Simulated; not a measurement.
# [TcOMe4]- (C4H12OTc−): trial inputs and their diagnosis

1 input was typed for [TcOMe4]- (C4H12OTc−). Each is run as it stands; the log then has to tell whether the result can be used.

Computed with an electronic-structure code, Gaussian basis. Level: the settings change from run to run.

2 further runs of the same task are left out: 2 set aside as unsound or not needed.

### 1 The molecule

An earlier PBE-D4/def2-SVPD relaxation fixed the geometry. Tc takes a core potential in def2 sets; no spin-orbit term is included.

18 atoms, charge -1, spin multiplicity 1.

Atoms are counted from 1 here; the program's logs count them from 0.

Bond lengths: Tc1–O2 1.680 Å, Tc1–C3 2.136 Å, Tc1–C7 2.136 Å, Tc1–C11 2.136 Å, Tc1–C15 2.136 Å, C3–H4 1.113 Å, C3–H5 1.113 Å, C3–H6 1.114 Å, C7–H8 1.113 Å, C7–H9 1.114 Å, C7–H10 1.113 Å, C11–H12 1.114 Å, C11–H13 1.113 Å, C11–H14 1.113 Å, C15–H16 1.114 Å, C15–H17 1.113 Å, C15–H18 1.113 Å. Angles: O2–Tc1–C3 113.2°, O2–Tc1–C7 113.2°, O2–Tc1–C11 113.2°, O2–Tc1–C15 113.2°, C3–Tc1–C7 81.1°, C3–Tc1–C11 133.6°, C3–Tc1–C15 81.1°, C7–Tc1–C11 81.1°, C7–Tc1–C15 133.6°, C11–Tc1–C15 81.1°, Tc1–C3–H4 109.6°, Tc1–C3–H5 109.0°, Tc1–C3–H6 114.9°, H4–C3–H5 106.2°, H4–C3–H6 109.3°, H5–C3–H6 107.5°, Tc1–C7–H8 109.0°, Tc1–C7–H9 114.9° and more.

### 2 Try 1

in.yaml

```yaml
crystal:
  periodic: [false, false, false]
  atoms:
    - {symbol: Tc, position_ang: [-0.073546, -0.030873, 0.744747]}
    - {symbol: O, position_ang: [-0.027059, -0.070478, 2.349669]}
    - {symbol: C, position_ang: [2.083959, 0.017616, -0.055993]}
    - {symbol: H, position_ang: [2.698585, 0.680076, 0.291381]}
    - {symbol: H, position_ang: [1.796659, 0.255536, -1.233280]}
    - {symbol: H, position_ang: [2.382775, -0.928327, -0.066707]}
    - {symbol: C, position_ang: [0.084654, 2.020410, -0.083350]}
    - {symbol: H, position_ang: [-0.321554, 1.882636, -1.122633]}
    - {symbol: H, position_ang: [1.106872, 2.595876, -0.003455]}
    - {symbol: H, position_ang: [-0.743791, 2.619843, 0.454110]}
    - {symbol: C, position_ang: [-2.054640, 0.020691, -0.140049]}
    - {symbol: H, position_ang: [-2.405570, 0.851784, -0.028303]}
    - {symbol: H, position_ang: [-2.589422, -0.777166, 0.545523]}
    - {symbol: H, position_ang: [-1.980341, -0.242687, -1.271962]}
    - {symbol: C, position_ang: [0.099452, -2.114219, -0.199309]}
    - {symbol: H, position_ang: [-0.865465, -2.521968, 0.069497]}
    - {symbol: H, position_ang: [0.808580, -2.479135, 0.537828]}
    - {symbol: H, position_ang: [0.109944, -1.819032, -1.106627]}
basis:
  gaussian: {orbitals: def2-TZVPP, nuclear_model: gaussian}
total_charge: -2
magnetization: {spin_polarized: true, initial_magnetization: 1}
hamiltonian: {xc: {name: wB97M-V}, dispersion: rvv10}
```

Launch:

```bash
$ dft run in.yaml --threads 4 --pin off --events-out ev --progress --plain --max-ram 8704MiB
```

Standard output:

```text
Error: invalid value for `hamiltonian.dispersion`: this functional's text states its nonlocal part
```

Wall time 0.05 s (4 threads of Intel Xeon Platinum 8488C, shared host).

**Diagnosis.** Refused before any calculation. The dispersion term doesn't go with the functional. It also asks for charge -2 and multiplicity 2, another species or state than the molecule above. Its coordinates are also moved off the relaxed structure. To mend it, leave the dispersion key out, since this functional holds its own nonlocal correlation, and set charge and spin to those of the species named.

### 3 How the tries ended

| try | level | ended | cause | time |
| --- | --- | --- | --- | --- |
| 1 | wB97M-V/def2-TZVPP | refused | the dispersion term doesn't go with the functional | 0.05 s |

1 refused. A refusal costs next to no computing time.
